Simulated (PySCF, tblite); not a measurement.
# C₅H₁₃GaO₂: infrared bands, NMR shifts, electronic excitations and core binding energies at several levels of theory, part 2 of 2

tblite 0.8.0 and PySCF 2.14.0. Atoms count from 0. Earlier steps stand in the parts before.

## 6. Excited states and response: PBE0/def2-SVPD

The job: settings as JSON, then the geometry in Å.

```
{"job": {"kind": "uv", "xc": "PBE0", "basis": "def2-SVPD", "ip": true}, "charge": 0, "multiplicity": 1}
C      1.861591    -1.251361    -0.673192
O      0.556673    -0.739660    -0.505568
C      0.215514    -0.387801     0.848196
C      0.682461     1.025145     1.167997
C     -0.478717     1.845385     0.616001
C     -1.665797     0.951784     0.942111
O     -1.150718    -0.381241     0.949212
Ga    -0.973367    -1.237172    -1.951786
H      2.009123    -2.156338    -0.058773
H      1.972083    -1.506355    -1.733864
H      2.618441    -0.497860    -0.400166
H      0.635883    -1.175698     1.498661
H      1.658464     1.264632     0.723425
H      0.768716     1.136956     2.260653
H     -0.561065     2.845710     1.062211
H     -0.377662     1.958947    -0.473895
H     -2.471944     1.007816     0.197003
H     -2.085053     1.165131     1.940535
H      0.095831    -1.316905    -3.122910
H     -1.864844     0.067346    -1.892801
H     -1.521083    -2.597365    -1.371957
```

Method: TDDFT PBE0/def2-SVPD, vertical, gas phase, core orbitals frozen in the response.

The program printed:

```text
coarse grid: 75816 points
cycle   1  E = -2272.3909125768  dE =  3.431e-01  |g| = 7.749e-01  |ddm| = 6.709e+00
cycle   2  E = -2272.3035028295  dE =  8.741e-02  |g| = 1.066e+00  |ddm| = 2.926e+00
cycle   3  E = -2272.4898241722  dE = -1.863e-01  |g| = 1.089e-01  |ddm| = 1.801e+00
cycle   4  E = -2272.4917439694  dE = -1.920e-03  |g| = 4.573e-02  |ddm| = 1.974e-01
cycle   5  E = -2272.4920791520  dE = -3.352e-04  |g| = 6.320e-03  |ddm| = 8.050e-02
cycle   6  E = -2272.4920852493  dE = -6.097e-06  |g| = 1.771e-03  |ddm| = 1.740e-02
final grid: 161584 points
cycle   7  E = -2272.4919895488  dE = -1.582e-07  |g| = 2.122e-03  |ddm| = 2.225e-02
cycle   8  E = -2272.4919891821  dE =  3.667e-07  |g| = 2.620e-03  |ddm| = 6.744e-03
cycle   9  E = -2272.4919903865  dE = -1.204e-06  |g| = 1.503e-04  |ddm| = 3.617e-03
cycle  10  E = -2272.4919903902  dE = -3.726e-09  |g| = 3.310e-05  |ddm| = 2.789e-04
cycle  11  E = -2272.4919903904  dE = -1.855e-10  |g| = 1.048e-05  |ddm| = 7.455e-05
converged SCF energy = -2272.4919903904

Static polarisability (au): isotropic 100.002, principal 90.571 99.471 109.964

Singlet excitations
state   eV       nm        f      main configurations
  1   6.3959    193.8   0.00069   H->L+1 0.63, H->L 0.30
  2   6.5102    190.4   0.00338   H-1->L+1 0.65, H-1->L 0.28
  3   6.7201    184.5   0.06228   H->L 0.62, H->L+1 0.34
  4   6.8357    181.4   0.07822   H-1->L 0.64, H-1->L+1 0.32
  5   7.3645    168.4   0.03694   H->L+2 0.76, H->L+3 0.12
  6   7.4152    167.2   0.04047   H-1->L+2 0.57, H-1->L+3 0.24, H-2->L 0.08
  7   7.5123    165.0   0.00803   H->L+3 0.72, H-2->L 0.10, H->L+2 0.10
  8   7.5634    163.9   0.01520   H-2->L 0.73, H->L+3 0.10
  9   7.6065    163.0   0.00640   H-1->L+3 0.66, H-1->L+2 0.28
 10   7.6993    161.0   0.01148   H->L+4 0.90

Triplet excitations (Tamm-Dancoff, eV): 5.9490 6.0468 6.4898 6.5647
Vertical ionisation energy (delta-SCF) = 9.3580 eV
```

It took 16 min on 1 thread of Arm Neoverse N1, shared host; peak memory 1.2 GiB.

Frontier orbitals and where they lie:

| orbital | eV | atoms |
| --- | --- | --- |
| HOMO−3 | -8.90 | O1 40 %, C3 10 %, C2 9 % |
| HOMO−2 | -8.37 | O6 46 %, C5 14 %, O1 10 % |
| HOMO−1 | -7.39 | Ga7 37 %, H19 32 %, H18 14 % |
| HOMO | -7.29 | Ga7 38 %, H20 29 %, H18 22 % |
| LUMO | 0.23 | Ga7 14 %, C0 12 %, C3 10 % |
| LUMO+1 | 0.50 | Ga7 53 %, O1 8 %, H19 8 % |
| LUMO+2 | 0.88 | Ga7 16 %, H13 13 %, C3 7 % |

With each of the 10 states as a Gaussian band of 0.4 eV half-width at 1/e, the curve within the window shown has maxima at 181 nm (ε 6,100) L/(mol cm). Beyond the last state computed it falls off for lack of states. The curve at chosen wavelengths:

```tsv
nm	ε (L/mol/cm)
155	941
157	1591
160	2839
162	3681
164	4367
167	4933
169	5045
171	5077
174	5240
176	5490
178	5790
181	6074
183	5996
185	5652
187	5069
190	3922
192	3113
194	2363
197	1445
199	993
201	659
204	336
206	207
208	125
211	56
213	32
```

Ground-state properties from the same run:

| property | computed |
| --- | --- |
| dipole moment (D) | 5.28 |
| polarisability (Å³) | 14.82 |
| HOMO–LUMO gap (eV) | 7.52 |
| −ε(HOMO) (eV) | 7.29 |

## 7. Nuclear shieldings: KT3/pcSseg-1

Settings changed since step 6:

```diff
@@ -1,2 +1,2 @@
-{"job": {"kind": "uv", "xc": "PBE0", "basis": "def2-SVPD", "ip": true}, "charge": 0, "multiplicity": 1}
+{"job": {"kind": "nmr", "xc": "KT3", "basis": "pcSseg-1", "pop": false}, "charge": 0, "multiplicity": 1}
 C      1.861591    -1.251361    -0.673192
```

With the program's defaults for keys left out, this is: GIAO KT3/pcSseg-1 NMR shielding, non-relativistic, gas phase.

The program printed:

```text
coarse grid: 75816 points
cycle   1  E = -2286.0144710392  dE =  2.108e-01  |g| = 1.042e+00  |ddm| = 3.980e+00
cycle   2  E = -2285.6264225074  dE =  3.880e-01  |g| = 1.762e+00  |ddm| = 2.325e+00
cycle   3  E = -2286.1722537567  dE = -5.458e-01  |g| = 2.559e-01  |ddm| = 1.813e+00
cycle   4  E = -2286.1837597413  dE = -1.151e-02  |g| = 1.050e-01  |ddm| = 2.691e-01
cycle   5  E = -2286.1854703970  dE = -1.711e-03  |g| = 1.589e-02  |ddm| = 8.577e-02
cycle   6  E = -2286.1855136942  dE = -4.330e-05  |g| = 4.446e-03  |ddm| = 1.698e-02
cycle   7  E = -2286.1855173541  dE = -3.660e-06  |g| = 1.675e-03  |ddm| = 4.102e-03
final grid: 161584 points
cycle   8  E = -2286.1853618894  dE =  9.263e-07  |g| = 3.068e-03  |ddm| = 5.323e-03
cycle   9  E = -2286.1853567684  dE =  5.121e-06  |g| = 6.148e-03  |ddm| = 6.422e-03
cycle  10  E = -2286.1853635625  dE = -6.794e-06  |g| = 5.095e-04  |ddm| = 4.480e-03
cycle  11  E = -2286.1853636198  dE = -5.731e-08  |g| = 3.452e-05  |ddm| = 4.579e-04
cycle  12  E = -2286.1853636200  dE = -2.674e-10  |g| = 1.287e-05  |ddm| = 4.619e-05
converged SCF energy = -2286.1853636200

GIAO shielding tensors (ppm)
atom      isotropic    diamagn.    paramagn.     s11        s22        s33       span
  0 C      126.851     244.956    -118.106     98.422    101.009    181.121     82.698
  1 O      256.943     406.368    -149.425    171.878    273.062    325.890    154.012
  2 C       75.102     246.775    -171.674     50.564     75.236     99.505     48.941
  3 C      150.329     251.599    -101.270    133.970    150.398    166.619     32.649
  4 C      157.689     250.897     -93.209    136.989    166.113    169.964     32.975
  5 C      110.972     245.595    -134.623     70.527    100.583    161.805     91.277
  6 O      207.398     398.576    -191.178    143.666    201.228    277.302    133.636
  7 Ga    1437.067    2643.345   -1206.278   1364.291   1397.121   1549.789    185.498
  8 H       28.278      29.364      -1.087     24.407     25.461     34.965     10.558
  9 H       27.184      29.827      -2.644     22.122     26.691     32.739     10.618
 10 H       28.372      30.593      -2.221     23.641     26.451     35.024     11.383
 11 H       26.525      32.441      -5.915     23.348     25.935     30.294      6.946
 12 H       29.323      32.348      -3.026     24.847     28.483     34.638      9.792
 13 H       29.892      31.005      -1.113     25.213     27.085     37.379     12.165
 14 H       29.744      28.916       0.828     25.737     26.464     37.031     11.294
 15 H       29.382      32.607      -3.225     25.877     27.537     34.731      8.855
 16 H       26.678      29.748      -3.070     23.005     25.779     31.248      8.243
 17 H       27.630      28.646      -1.016     22.508     25.734     34.647     12.138
 18 H       26.860      30.338      -3.478     20.276     24.733     35.570     15.294
 19 H       27.003      31.083      -4.080     19.833     26.740     34.437     14.603
 20 H       26.685      29.808      -3.124     20.575     23.820     35.660     15.085
```

Run time: 1.7 min. Hardware: 1 thread of Arm Neoverse N1, shared host; peak memory 0.88 GiB.

This run: δ C2 107.2, C5 71.3, C0 55.5, C3 32.0, H11 4.79, H16 4.64 ppm.

## 8. X-ray photoelectron lines: SCAN, X2C

Settings changed since step 7:

```diff
@@ -1,2 +1,2 @@
-{"job": {"kind": "nmr", "xc": "KT3", "basis": "pcSseg-1", "pop": false}, "charge": 0, "multiplicity": 1}
+{"job": {"kind": "xps"}, "charge": 0, "multiplicity": 1}
 C      1.861591    -1.251361    -0.673192
```

Method: delta-SCF UKS SCAN, pcX-2 on the ionised atom, pcseg-1 elsewhere, spin-free X2C.

The program printed:

```text
ground state, core basis on atom 0 (C), 221 functions
  cycle   1  E = -2288.33891631  |g| = 6.82e-01
  cycle   2  E = -2288.20530148  |g| = 1.07e+00
  cycle   3  E = -2288.43274089  |g| = 1.52e-01
  cycle   4  E = -2288.43685038  |g| = 5.49e-02
  cycle   5  E = -2288.43756170  |g| = 1.10e-02
  cycle   6  E = -2288.43758271  |g| = 2.54e-03
  cycle   7  E = -2288.43758563  |g| = 1.29e-03
  cycle   8  E = -2288.43758234  |g| = 4.78e-04
  E(ground) = -2288.71298126 Eh
hole in C 1s of atom 0
  cycle   1  E = -2277.12502120  |g| = 1.50e+00
  cycle   2  E = -2274.00376373  |g| = 2.62e+00
  cycle   3  E = -2277.35163823  |g| = 8.39e-01
  cycle   4  E = -2277.58100583  |g| = 5.14e-01
  cycle   5  E = -2277.67296065  |g| = 1.39e-01
  cycle   6  E = -2277.67953062  |g| = 4.68e-02
  cycle   7  E = -2277.68036643  |g| = 1.93e-02
  cycle   8  E = -2277.68049465  |g| = 7.96e-03
  cycle   9  E = -2277.68053028  |g| = 2.82e-03
  cycle  10  E = -2277.68053567  |g| = 1.68e-03
  cycle  11  E = -2277.68054012  |g| = 5.42e-04
  cycle  12  E = -2277.68053985  |g| = 2.08e-04
  E(ion) = -2277.95505591 Eh   <S^2> = 0.7728   hole on atom = 1.000   binding energy = 292.738 eV
ground state, core basis on atom 1 (O), 221 functions
  cycle   1  E = -2288.46445175  |g| = 9.88e-02
  cycle   2  E = -2288.46361984  |g| = 7.88e-02
  cycle   3  E = -2288.46411511  |g| = 6.10e-02
  cycle   4  E = -2288.46475823  |g| = 7.11e-03
  cycle   5  E = -2288.46477105  |g| = 9.33e-04
  cycle   6  E = -2288.46476704  |g| = 3.38e-04
  E(ground) = -2288.73845400 Eh
hole in O 1s of atom 1
  cycle   1  E = -2267.80842853  |g| = 2.24e+00
  cycle   2  E = -2265.99439174  |g| = 2.75e+00
  cycle   3  E = -2268.34397962  |g| = 8.16e-01
  cycle   4  E = -2268.53828894  |g| = 5.28e-01
  cycle   5  E = -2268.63325229  |g| = 1.91e-01
  cycle   6  E = -2268.64683836  |g| = 5.22e-02
  cycle   7  E = -2268.64794889  |g| = 1.08e-02
  cycle   8  E = -2268.64799342  |g| = 5.22e-03
  cycle   9  E = -2268.64800757  |g| = 1.58e-03
  cycle  10  E = -2268.64801518  |g| = 4.80e-04
  E(ion) = -2268.92235591 Eh   <S^2> = 0.7634   hole on atom = 1.000   binding energy = 539.223 eV
ground state, core basis on atom 2 (C), 221 functions
  cycle   1  E = -2288.44150860  |g| = 8.71e-02
  cycle   2  E = -2288.43941204  |g| = 1.26e-01
  cycle   3  E = -2288.44217640  |g| = 2.37e-02
  cycle   4  E = -2288.44227170  |g| = 7.79e-03
  cycle   5  E = -2288.44228368  |g| = 1.51e-03
  cycle   6  E = -2288.44228779  |g| = 3.77e-04
  E(ground) = -2288.71767926 Eh
hole in C 1s of atom 2
  cycle   1  E = -2277.07315249  |g| = 1.52e+00
  cycle   2  E = -2270.62298810  |g| = 3.36e+00
  cycle   3  E = -2277.25415431  |g| = 8.86e-01
  cycle   4  E = -2277.52161664  |g| = 5.64e-01
  cycle   5  E = -2277.62807159  |g| = 1.71e-01
  cycle   6  E = -2277.63812521  |g| = 4.90e-02
  cycle   7  E = -2277.63924769  |g| = 1.30e-02
  cycle   8  E = -2277.63932377  |g| = 7.52e-03
  cycle   9  E = -2277.63934776  |g| = 4.25e-03
  cycle  10  E = -2277.63935600  |g| = 1.95e-03
  cycle  11  E = -2277.63935866  |g| = 6.86e-04
  cycle  12  E = -2277.63935880  |g| = 2.36e-04
  E(ion) = -2277.91359641 Eh   <S^2> = 0.7767   hole on atom = 1.000   binding energy = 293.994 eV
ground state, core basis on atom 3 (C), 221 functions
  cycle   1  E = -2288.43802602  |g| = 5.96e-02
  cycle   2  E = -2288.43797548  |g| = 2.72e-02
  cycle   3  E = -2288.43802459  |g| = 2.30e-02
  cycle   4  E = -2288.43813254  |g| = 3.70e-03
  cycle   5  E = -2288.43813497  |g| = 8.14e-04
  cycle   6  E = -2288.43813467  |g| = 1.21e-04
  E(ground) = -2288.71427659 Eh
hole in C 1s of atom 3
  cycle   1  E = -2277.16702112  |g| = 1.51e+00
  cycle   2  E = -2271.12733481  |g| = 3.15e+00
  cycle   3  E = -2277.54739279  |g| = 5.12e-01
  cycle   4  E = -2277.69194858  |g| = 3.23e-01
  cycle   5  E = -2277.72545552  |g| = 1.60e-01
  cycle   6  E = -2277.73461806  |g| = 3.78e-02
  cycle   7  E = -2277.73518888  |g| = 9.54e-03
  cycle   8  E = -2277.73522768  |g| = 4.50e-03
  cycle   9  E = -2277.73524181  |g| = 1.52e-03
  cycle  10  E = -2277.73524114  |g| = 6.27e-04
  cycle  11  E = -2277.73524242  |g| = 3.74e-04
  E(ion) = -2278.01071316 Eh   <S^2> = 0.7691   hole on atom = 1.000   binding energy = 291.259 eV
ground state, core basis on atom 4 (C), 221 functions
  cycle   1  E = -2288.43881030  |g| = 5.84e-02
  cycle   2  E = -2288.43876998  |g| = 2.31e-02
  cycle   3  E = -2288.43880047  |g| = 1.99e-02
  cycle   4  E = -2288.43889394  |g| = 1.05e-03
  cycle   5  E = -2288.43889396  |g| = 5.51e-04
  cycle   6  E = -2288.43889386  |g| = 5.46e-05
  E(ground) = -2288.71471821 Eh
hole in C 1s of atom 4
  cycle   1  E = -2277.17602218  |g| = 1.51e+00
  cycle   2  E = -2273.57997251  |g| = 2.68e+00
  cycle   3  E = -2277.59893701  |g| = 4.53e-01
  cycle   4  E = -2277.70684249  |g| = 2.89e-01
  cycle   5  E = -2277.73409832  |g| = 1.47e-01
  cycle   6  E = -2277.74194786  |g| = 2.91e-02
  cycle   7  E = -2277.74232438  |g| = 9.55e-03
  cycle   8  E = -2277.74236337  |g| = 5.56e-03
  cycle   9  E = -2277.74237521  |g| = 2.37e-03
  cycle  10  E = -2277.74237759  |g| = 1.13e-03
  cycle  11  E = -2277.74237743  |g| = 3.95e-04
  E(ion) = -2278.01708472 Eh   <S^2> = 0.7684   hole on atom = 1.000   binding energy = 291.097 eV
ground state, core basis on atom 5 (C), 221 functions
  cycle   1  E = -2288.44041667  |g| = 5.82e-02
  cycle   2  E = -2288.44039052  |g| = 2.08e-02
  cycle   3  E = -2288.44040608  |g| = 1.91e-02
  cycle   4  E = -2288.44049504  |g| = 1.56e-03
  cycle   5  E = -2288.44049341  |g| = 7.80e-04
  cycle   6  E = -2288.44049328  |g| = 7.26e-05
  E(ground) = -2288.71573856 Eh
hole in C 1s of atom 5
  cycle   1  E = -2277.13879946  |g| = 1.51e+00
  cycle   2  E = -2273.79167846  |g| = 2.70e+00
  cycle   3  E = -2277.37945786  |g| = 8.15e-01
  cycle   4  E = -2277.60317689  |g| = 5.08e-01
  cycle   5  E = -2277.69537200  |g| = 1.32e-01
  cycle   6  E = -2277.70125831  |g| = 4.37e-02
  cycle   7  E = -2277.70199195  |g| = 1.71e-02
  cycle   8  E = -2277.70209794  |g| = 7.79e-03
  cycle   9  E = -2277.70213309  |g| = 3.23e-03
  cycle  10  E = -2277.70213960  |g| = 1.74e-03
  cycle  11  E = -2277.70214238  |g| = 5.61e-04
  cycle  12  E = -2277.70214659  |g| = 2.36e-04
  E(ion) = -2277.97629722 Eh   <S^2> = 0.7744   hole on atom = 1.000   binding energy = 292.235 eV
ground state, core basis on atom 6 (O), 221 functions
  cycle   1  E = -2288.46660482  |g| = 9.52e-02
  cycle   2  E = -2288.46626416  |g| = 5.26e-02
  cycle   3  E = -2288.46618077  |g| = 5.80e-02
  cycle   4  E = -2288.46677648  |g| = 5.54e-03
  cycle   5  E = -2288.46678289  |g| = 1.12e-03
  cycle   6  E = -2288.46678399  |g| = 4.16e-04
  E(ground) = -2288.74027753 Eh
hole in O 1s of atom 6
  cycle   1  E = -2267.83548802  |g| = 2.23e+00
  cycle   2  E = -2264.77271933  |g| = 2.92e+00
  cycle   3  E = -2268.16918840  |g| = 9.37e-01
  cycle   4  E = -2268.61212912  |g| = 3.69e-01
  cycle   5  E = -2268.65560728  |g| = 1.59e-01
  cycle   6  E = -2268.66284552  |g| = 7.53e-02
  cycle   7  E = -2268.66493521  |g| = 1.12e-02
  cycle   8  E = -2268.66498169  |g| = 4.65e-03
  cycle   9  E = -2268.66499007  |g| = 1.59e-03
  cycle  10  E = -2268.66499189  |g| = 5.60e-04
  cycle  11  E = -2268.66499382  |g| = 1.73e-04
  E(ion) = -2268.93950555 Eh   <S^2> = 0.7629   hole on atom = 1.000   binding energy = 538.806 eV
```

Run time: 4.7 min. Hardware: 1 thread of Arm Neoverse N1, shared host; peak memory 0.72 GiB.

The holes in one table. −ε is the ground-state orbital energy:

| hole | stands for | ΔSCF (eV) | −ε (eV) | ⟨S²⟩ |
| --- | --- | --- | --- | --- |
| C1s on C0 | C0 | 292.74 | 275.5 | 0.773 |
| O1s on O1 | O1 | 539.22 | 518.1 | 0.763 |
| C1s on C2 | C2 | 293.99 | 277.0 | 0.777 |
| C1s on C3 | C3 | 291.26 | 274.3 | 0.769 |
| C1s on C4 | C4 | 291.10 | 274.1 | 0.768 |
| C1s on C5 | C5 | 292.24 | 275.2 | 0.774 |
| O1s on O6 | O6 | 538.81 | 517.4 | 0.763 |

## 9. NMR shieldings: PBE0/pcSseg-1 in chloroform

Settings changed since step 8:

```diff
@@ -1,2 +1,2 @@
-{"job": {"kind": "xps"}, "charge": 0, "multiplicity": 1}
+{"job": {"kind": "nmr", "xc": "PBE0", "basis": "pcSseg-1", "solvent": "chloroform", "pop": true}, "charge": 0, "multiplicity": 1}
 C      1.861591    -1.251361    -0.673192
```

Level: GIAO PBE0/pcSseg-1 NMR shielding, non-relativistic, IEF-PCM chloroform.

The program printed:

```text
coarse grid: 75816 points
cycle   1  E = -2272.6057350902  dE =  3.487e-01  |g| = 1.121e+00  |ddm| = 3.937e+00
cycle   2  E = -2272.5094495879  dE =  9.629e-02  |g| = 1.364e+00  |ddm| = 1.243e+00
cycle   3  E = -2272.7334269290  dE = -2.240e-01  |g| = 1.412e-01  |ddm| = 8.079e-01
cycle   4  E = -2272.7362926458  dE = -2.866e-03  |g| = 6.474e-02  |ddm| = 1.167e-01
cycle   5  E = -2272.7368816924  dE = -5.890e-04  |g| = 7.409e-03  |ddm| = 4.373e-02
cycle   6  E = -2272.7368882766  dE = -6.584e-06  |g| = 2.802e-03  |ddm| = 6.497e-03
final grid: 161584 points
cycle   7  E = -2272.7367931476  dE =  1.387e-06  |g| = 4.089e-03  |ddm| = 5.685e-03
cycle   8  E = -2272.7367891055  dE =  4.042e-06  |g| = 6.322e-03  |ddm| = 6.920e-03
cycle   9  E = -2272.7367962539  dE = -7.148e-06  |g| = 4.655e-04  |ddm| = 4.198e-03
cycle  10  E = -2272.7367962991  dE = -4.514e-08  |g| = 2.149e-05  |ddm| = 3.164e-04
cycle  11  E = -2272.7367962991  dE = -5.730e-11  |g| = 1.056e-05  |ddm| = 1.966e-05
converged SCF energy = -2272.7367962991

GIAO shielding tensors (ppm)
atom      isotropic    diamagn.    paramagn.     s11        s22        s33       span
  0 C      128.124     244.497    -116.374     98.522    101.984    183.865     85.343
  1 O      272.498     405.937    -133.439    177.032    292.413    348.050    171.018
  2 C       75.502     244.796    -169.294     52.197     73.376    100.934     48.737
  3 C      152.704     250.464     -97.760    135.929    151.934    170.250     34.321
  4 C      161.098     250.886     -89.788    139.301    170.179    173.815     34.514
  5 C      112.344     244.445    -132.101     68.688    102.503    165.840     97.152
  6 O      228.013     399.063    -171.050    161.680    219.171    303.187    141.508
  7 Ga    1448.458    2638.669   -1190.210   1373.668   1422.304   1549.403    175.735
  8 H       28.059      28.862      -0.803     24.116     25.006     35.055     10.939
  9 H       27.271      29.454      -2.183     21.986     26.652     33.175     11.190
 10 H       28.053      29.706      -1.653     23.064     26.193     34.901     11.837
 11 H       26.427      31.656      -5.230     23.021     25.779     30.480      7.458
 12 H       29.151      31.482      -2.331     24.449     28.055     34.950     10.501
 13 H       29.631      30.657      -1.026     24.723     26.634     37.536     12.813
 14 H       29.531      28.902       0.629     25.182     25.938     37.473     12.291
 15 H       29.406      31.950      -2.543     25.785     27.475     34.959      9.174
 16 H       26.820      29.443      -2.623     23.022     25.799     31.639      8.616
 17 H       27.455      28.443      -0.989     22.146     25.459     34.759     12.613
 18 H       26.924      30.287      -3.363     20.260     24.679     35.833     15.573
 19 H       26.956      30.724      -3.768     19.677     26.600     34.592     14.915
 20 H       26.795      29.798      -3.003     20.562     23.867     35.956     15.394
```

Run time: 88 s. Hardware: 1 thread of Arm Neoverse N1, shared host; peak memory 1.3 GiB.

This run: δ C2 109.7, C5 72.8, C0 57.0, C3 32.5, H11 4.82, H20 4.45 ppm.

## 10. Comparing the runs: NMR shifts

Shifts (ppm) of some atoms, chosen among heavy atoms and hydrogens apart, with basis size and wall time:

| run | C2 | C0 | H20 | H18 | O6 | O1 | Ga7 | functions | time |
| --- | --- | --- | --- | --- | --- | --- | --- | --- | --- |
| PBE0/pcSseg-1 | 108.7 | 56.1 | 4.79 | 4.60 | 110.9 | 62.9 | 280 | 225 | 85 s |
| KT3/pcSseg-1 | 107.2 | 55.5 | 4.64 | 4.46 | 121.6 | 72.1 | 265 | 225 | 1.7 min |
| PBE0/pcSseg-1 in chloroform | 109.7 | 57.0 | 4.45 | 4.32 | 113.0 | 68.5 | 248 | 225 | 88 s |

## 11. Summary of results

What follows sums up all 2 parts.

| quantity | value |
| --- | --- |
| strongest single infrared mode (GFN2-xTB) | 1676 cm⁻¹, 553 km/mol |
| zero-point energy (GFN2-xTB) | 103.7 kcal/mol |
| point group | C1 |
| rotational constants (main isotopes) | 2.10, 1.00, 0.79 GHz |
| 13C shifts against TMS (PBE0/pcSseg-1) | 108.7, 71.7, 56.1, 31.9, 23.5 ppm |
| 1H shifts against TMS (PBE0/pcSseg-1) | 4.79, 4.64, 4.60, 4.58, 4.48, 4.15, 3.67, 2.99, 2.93, 1.95, 1.90, 1.54, 1.42 ppm |
| 17O shifts against H2O (PBE0/pcSseg-1) | 110.9, 62.9 ppm |
| 71Ga shifts against GaH4- (PBE0/pcSseg-1) | 280 ppm |
| lowest singlet (PBE0/def2-SVPD) | 6.40 eV (194 nm), f = 0.001 |
| brightest single state of those computed | state 4, 6.84 eV, f = 0.078 |
| lowest triplet | 5.95 eV |
| vertical ionisation energy (ΔSCF) | 9.36 eV |
| C1s binding energies, SCAN/pcX-2 | C2 293.99, C0 292.74, C5 292.24, C3 291.26, C4 291.10 eV |
| O1s binding energies, SCAN/pcX-2 | O1 539.22, O6 538.81 eV |
| range of the shift of Ga7 | 248 to 280 ppm |

In words: Single values in the summary come from the first run of each kind that ended normally (PBE0/pcSseg-1; PBE0/def2-SVPD; SCAN/pcX-2), which need not be the best level. All 57 modes are real, so the xTB geometry is a minimum. The strongest single mode, at 1676 cm⁻¹, moves mainly H19 and H18. Unscaled tight-binding wavenumbers are off by several per cent, some by more. Its intensities can rank the bands wrongly. Over 13 steps the energy fell by 0.474 eV; of the close pairs, O6–Ga7 changed most, 2.448 to 3.030 Å (PBE0/def2-SVP). No frequency check was run at this level, so the end point may be a saddle. The structure rearranged or came apart on optimisation; the results belong to the end geometry, not to the formula as drawn. Shifts at one fixed geometry are not the observed spectrum, which averages over the motion. The orbital energy would give 7.29 eV for ionisation, ΔSCF gives 9.36 eV. O1 binds its O1s electron 0.42 eV more tightly than O6. Spin-orbit coupling is left out, which matters for shieldings and couplings at and beside the heavy atoms.
